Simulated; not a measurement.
# RbTl (CsCl type): how the settings move a single-point run

Question: which choices in the input matter for RbTl (CsCl type)?

Computed with an electronic-structure code (reference: DFT, r2SCAN, PAW with the program's default frozen-core files, scalar-relativistic, unless a step's input says otherwise).

## 1. Starting point

The structure is cubic, space group Pm-3m (No. 221). The conventional cell has a = 3.900 Å, b = 3.900 Å, c = 3.900 Å, α = 90.00°, β = 90.00°, γ = 90.00°. Rb (site symmetry m-3m) has 8 Tl at 3.38 Å as nearest neighbours. Tl (site symmetry m-3m) has 8 Rb at 3.38 Å as nearest neighbours.

Coordinates:

```cif
data_structure
_symmetry_space_group_name_H-M 'P 1'
_symmetry_Int_Tables_number 1
_cell_length_a 3.9005
_cell_length_b 3.9005
_cell_length_c 3.9005
_cell_angle_alpha 90.000
_cell_angle_beta 90.000
_cell_angle_gamma 90.000
_cell_volume 59.34
loop_
_atom_site_label
_atom_site_type_symbol
_atom_site_fract_x
_atom_site_fract_y
_atom_site_fract_z
_atom_site_occupancy
Rb1 Rb 0.00000 0.00000 0.00000 1
Tl1 Tl 0.50000 0.50000 0.50000 1
```

## 2. The reference run

input.yaml reads:

```yaml
crystal:
  lattice:
    - [3.9004731092, 0.0, 0.0]
    - [0.0, 3.9004731092, 0.0]
    - [0.0, 0.0, 3.9004731092]
  atoms:
    - { symbol: Rb, position: [0.0, 0.0, 0.0] }
    - { symbol: Tl, position: [0.5, 0.5, 0.5] }
kpoints:
  mp_grid: { grid: [9, 9, 9] }
  band_path:
    path:
      - [0.0, 0.0, 0.0]
      - [0.0, 0.5, 0.0]
      - [0.5, 0.5, 0.0]
      - [0.0, 0.0, 0.0]
      - [0.5, 0.5, 0.5]
      - [0.0, 0.5, 0.0]
      - [0.5, 0.5, 0.5]
      - [0.5, 0.5, 0.0]
    npoints: 14
scf:
  occupations: { method: fermi_dirac, width: 0.05 }
hamiltonian:
  xc: r2scan
  pseudopotentials: { kind: paw }
output:
  forces: true
  stress: true
  eigenvalues: true
  populations: true
  bader: true
  write_density: true
  write_potential: true
  elf: true
  volumetric_format: npy
```

On the command line:

```console
> dft run input.yaml --threads 1 --pin off --max-ram 2048MiB --backend cpu --events-out ev --progress --plain --runs-dir out
```

The main lines of its log:

```text
[...]
Basis set: ecut = 500 eV, 1503 PW (Γ), exchange–correlation on 120×120×120 points (64 copies of the dense FFT grid, shifted against one another)
[...]
k-points: 35 of 729
[...]
SCF iter   1: F=—  HF=-14735.957167 eV  |F-HF|=—  |Δ(HF+E_count)|=         —  Δρ=6.76e-3  dr2=2.47e-2  dr2_τ=1.03e-2  ethr=1.77e-3  ⟨swp⟩=6.8  Hψ=3167  notcnv=0
preconditioner: auto → Kerker (q_TF=auto, 2.312 Å⁻¹)  [metal: Δε(μ)=0.017 eV  Ē_g=14.418 eV  σ=0.050 eV  W_gap=0.09  n_scr=18 (ndim 8)  ℏωp=21.6 eV  f_vac=0.000  D(μ)=1.61/eV (n_scr^D=6)]
SCF iter   2: F=—  HF=-14735.977419 eV  |F-HF|=—  |Δ(HF+E_count)|=   2.03e-2  Δρ=2.91e-3  dr2=5.22e-3  dr2_τ=4.39e-4  ethr=1.12e-4  ⟨swp⟩=2.1  Hψ=1215  notcnv=0  defer=4
[...]
SCF iter   6: F=—  HF=-14735.976729 eV  |F-HF|=—  |Δ(HF+E_count)|=   8.30e-7  Δρ=2.22e-5  dr2=2.09e-7  dr2_τ=2.77e-8  ethr=8.01e-9  ⟨swp⟩=2.8  Hψ=869  notcnv=0  defer=4
SCF iter   7: F=-14735.976729 eV  HF=-14735.976729 eV  |F-HF|=9.16e-9  |Δ(HF+E_count)|=   2.39e-7  Δρ=3.61e-6  dr2=6.65e-9  dr2_τ=5.31e-10  ethr=4.55e-10  ⟨swp⟩=11.4  Hψ=4239  notcnv=0
[...]
SCF converged after 7 iterations
Free energy (F): -14735.976729 eV
[...]
E sigma→0 (E₀):  -14735.970484 eV
[...]
Fermi energy:    9.488584 eV
[...]
  P = ⅓ Tr σ = 9.3945 GPa (93.945 kbar)
[...]
```

It took 12 s on 1 thread of INTEL XEON PLATINUM 8581C at 2.10GHz (Emerald Rapids), shared host; peak memory 0.5 GiB.

## 3. Changing settings: occupations.width 0.025

input.yaml: that of step 2 with these lines changed.

```diff
@@ -22,3 +22,3 @@
 scf:
-  occupations: { method: fermi_dirac, width: 0.05 }
+  occupations: { method: fermi_dirac, width: 0.025 }
 hamiltonian:
@@ -31,3 +31,2 @@
   populations: true
-  bader: true
   write_density: true
```

On the command line:

```console
> dft run input.yaml --threads 1 --pin off --max-ram 2048MiB --backend cpu --events-out ev --progress --plain --runs-dir out
```

Output:

```text
Engine: dft
Pseudopotentials: kind: paw
Pseudopotential: Rb, paw, valence charge 9, recommended cutoff 500 eV (meta_gga)
Pseudopotential: Tl, paw, valence charge 13, recommended cutoff 500 eV (meta_gga)
Functional definition: r2SCAN
  parameter k0 = 0.174
  parameter k1 = 0.065
  parameter a1 = 4.9479
  exchange = r2scan_x(k0 = k0, k1 = k1, a1 = a1)
  correlation = r2scan_c
Crystal: 2 atoms, lattice volume = 59.341 Å³
Basis set: ecut = 500 eV, 1503 PW (Γ), exchange–correlation on 120×120×120 points (64 copies of the dense FFT grid, shifted against one another)
Bands: 15, of which v1, the nominal top of the filled ones, is band 11 counted from 1 (10 counted from 0)
Symmetry: 48 space group operations
Space group: Pm-3m (ITA 221), of the structure as read, at distance tolerance 3.9e-5 Å
k-points: 35 of 729
Non-local potential: Rb, projectors of the file, l = 0: 3, l = 1: 2, l = 2: 2
Non-local potential: Tl, projectors of the file, l = 0: 2, l = 1: 2, l = 2: 2, l = 3: 1
PAW form: soft (Blöchl's): semilocal exchange-correlation on the pseudo side does not see the compensation charge
PAW frozen core: Rb, regenerated for the run's functional (the file was generated under x = pbe(κ = 0.804, μ = 0.2195149727645171), c = pbe(β = 0.06672455060314922))
PAW frozen core: Tl, regenerated for the run's functional (the file was generated under x = pbe(κ = 0.804, μ = 0.2195149727645171), c = pbe(β = 0.06672455060314922))
PAW one-centre angular grid: Rb, 302 points (default); XC on 160 Gauss nodes
PAW one-centre angular grid: Tl, 590 points (default); XC on 160 Gauss nodes
Initial density: superposition of atomic densities (neutral atoms: chi_scale 0, normalization atom), corrected by the library's trained network
Initial wavefunctions: pseudopotential atomic-orbital guess
Functional: x = r2scan, c = r2scan; τ floored in thin density (d = 2e-4 eV/Å³)
SCF iter   1: F=—  HF=-14735.951887 eV  |F-HF|=—  |Δ(HF+E_count)|=         —  Δρ=6.75e-3  dr2=2.47e-2  dr2_τ=1.03e-2  ethr=1.77e-3  ⟨swp⟩=7.1  Hψ=3172  notcnv=0
preconditioner: auto → Kerker (q_TF=auto, 2.312 Å⁻¹)  [metal: Δε(μ)=0.017 eV  Ē_g=14.418 eV  σ=0.025 eV  W_gap=0.17  n_scr=18 (ndim 8)  ℏωp=21.6 eV  f_vac=0.000  D(μ)=2.33/eV (n_scr^D=18)]
SCF iter   2: F=—  HF=-14735.972164 eV  |F-HF|=—  |Δ(HF+E_count)|=   2.03e-2  Δρ=2.91e-3  dr2=5.19e-3  dr2_τ=4.39e-4  ethr=1.12e-4  ⟨swp⟩=2.3  Hψ=1226  notcnv=0  defer=5
SCF iter   3: F=—  HF=-14735.971448 eV  |F-HF|=—  |Δ(HF+E_count)|=   7.16e-4  Δρ=7.87e-4  dr2=6.19e-4  dr2_τ=2.55e-5  ethr=2.36e-5  ⟨swp⟩=2.0  Hψ=941  notcnv=0  defer=5
SCF iter   4: F=—  HF=-14735.971475 eV  |F-HF|=—  |Δ(HF+E_count)|=   2.68e-5  Δρ=2.56e-4  dr2=5.96e-5  dr2_τ=5.14e-6  ethr=2.81e-6  ⟨swp⟩=2.4  Hψ=811  notcnv=0  defer=5
SCF iter   5: F=—  HF=-14735.971481 eV  |F-HF|=—  |Δ(HF+E_count)|=   6.66e-6  Δρ=5.83e-5  dr2=1.71e-6  dr2_τ=2.86e-7  ethr=2.71e-7  ⟨swp⟩=3.0  Hψ=904  notcnv=0  defer=5
SCF iter   6: F=—  HF=-14735.971482 eV  |F-HF|=—  |Δ(HF+E_count)|=   9.06e-7  Δρ=2.26e-5  dr2=2.15e-7  dr2_τ=2.86e-8  ethr=7.78e-9  ⟨swp⟩=2.9  Hψ=874  notcnv=0  defer=5
SCF iter   7: F=-14735.971483 eV  HF=-14735.971483 eV  |F-HF|=9.65e-9  |Δ(HF+E_count)|=   2.41e-7  Δρ=3.70e-6  dr2=7.23e-9  dr2_τ=5.81e-10  ethr=4.55e-10  ⟨swp⟩=11.2  Hψ=4222  notcnv=0
SCF 1 converged in 7 iterations: F = -14735.971483 eV  dr2 = 7.23e-9
NSCF: frozen V_eff on 99 k-points
SCF converged after 7 iterations
Free energy (F): -14735.971483 eV
Harris-Foulkes:  -14735.971483 eV  (|F-HF|=9.65e-9)
Internal energy: -14735.967233 eV  (E = F + TS)
E sigma→0 (E₀):  -14735.969358 eV
Entropy (-TS):   -0.004249 eV (-2.125 meV/atom)
Fermi energy:    9.485555 eV
--- Per-component energies (eV) ---
  E_band       = -60.470431
  E_kinetic    = 532.116780
  E_local      = -1387.608293  (includes V_loc(G=0)·N_el)
  E_nonlocal   = 489.949613
  E_hartree    = 456.031157
  E_xc         = -345.027905
  E_vxc        = -310.117078  (∫ρ·V_xc dr)
  E_paw        = -12826.604809  (= ΣΔE_a)
  E_vpaw       = -317.104151  (= ΣTr[D̂ρ^β])
  E_aug_tail   = 0.000017  (compensation charges beyond the density's cutoff)
  E_vtau       = 20.228435  (kinetic-family band-sum trace: ∫τ·v_τ [+ j·A + Jᵃ·Aᵃ] dr)
  E_ewald      = -1655.716629
  E_core_change = 0.892834  (= ΣΔE_core)
  E_smearing   = -0.004249  (= −TS)
  E_closure    = 0.000000  (closes the sum)
  Σ components = -14735.971483   (vs F -14735.971483, Δ=0.00e0)
--- Forces (eV/Å), atoms counted from 1 ---
  atom   1  Rb    -0.00000000    -0.00000000     0.00000000
  atom   2  Tl     0.00000000     0.00000000     0.00000000
  max |Σ_I F_I| component: 1.45e-29 eV/Å
--- Stress (GPa, compression-positive) ---
        9.423901       0.000000       0.000000
        0.000000       9.423901       0.000000
        0.000000       0.000000       9.423901
  P = ⅓ Tr σ = 9.4239 GPa (94.239 kbar)
--- Band table (eV; the first three rows and the last of 35) ---
  k-point 0: bands = ["-19.2635", "-2.9571", "-2.9571", "-2.7582", "-2.7582", "-2.7582", "-2.7023", "-2.7023", "-2.7023", "1.2212", "12.5290", "12.5290", "13.4797", "13.4797", "13.4797"]
  k-point 1: bands = ["-19.2581", "-3.0087", "-2.9548", "-2.9067", "-2.9067", "-2.7571", "-2.7475", "-2.5463", "-2.5463", "1.4243", "11.5929", "12.5885", "13.3211", "13.3211", "13.8871"]
  k-point 2: bands = ["-19.2443", "-3.2406", "-3.0541", "-3.0541", "-2.9491", "-2.7543", "-2.7270", "-2.3799", "-2.3799", "1.9501", "9.9712", "12.7548", "12.9465", "12.9465", "14.8133"]
  k-point 34: bands = ["-19.1405", "-3.6853", "-3.6853", "-3.6507", "-2.6187", "-2.6187", "-2.2481", "-2.1925", "-2.1925", "4.3368", "8.4197", "8.4197", "8.7344", "16.4661", "16.6881"]
--- Löwdin populations: 2 sites ---
  site symbol       q [e]
     0     Rb      8.1613
     1     Tl     13.7594
  spilling = 0.003603 (of n_electrons = 22.000000)
```

Wall time 5.4 s (1 thread of INTEL XEON PLATINUM 8581C at 2.10GHz (Emerald Rapids), shared host); peak memory 0.5 GiB.

Changing the smearing moves the energy by +0.6 meV/atom (σ→0 values).

## 4. All runs together

| run | ending | energy change | pressure (GPa) | gap (eV) | force (eV/Å) | cycles | time |
| --- | --- | --- | --- | --- | --- | --- | --- |
| reference | converged | 0 | 9.4 | 0.00 | 0.00 | 7 | 12 s |
| 1: occupations.width 0.025 | converged | +0.6 meV/atom (σ→0) | 9.4 | 0.00 | 0.00 | 7 | 5.4 s |

Times don't compare one to one where runs were asked for different outputs or read a saved state (see the inputs); cycles may leave out searches for a lower state.

Residual by cycle in the longest SCF loop of each run; runs are numbered as in the table. The quantity is the density residual dr2, in eV.

```csv
cycle,reference,run 1
1,0.0247,0.0247
2,0.00522,0.00519
3,6.3e-4,6.2e-4
4,5.9e-5,6.0e-5
5,1.8e-6,1.7e-6
6,2.1e-7,2.2e-7
7,6.6e-9,7.2e-9
```

Changing the smearing moves the energy by +0.6 meV/atom (σ→0 values).
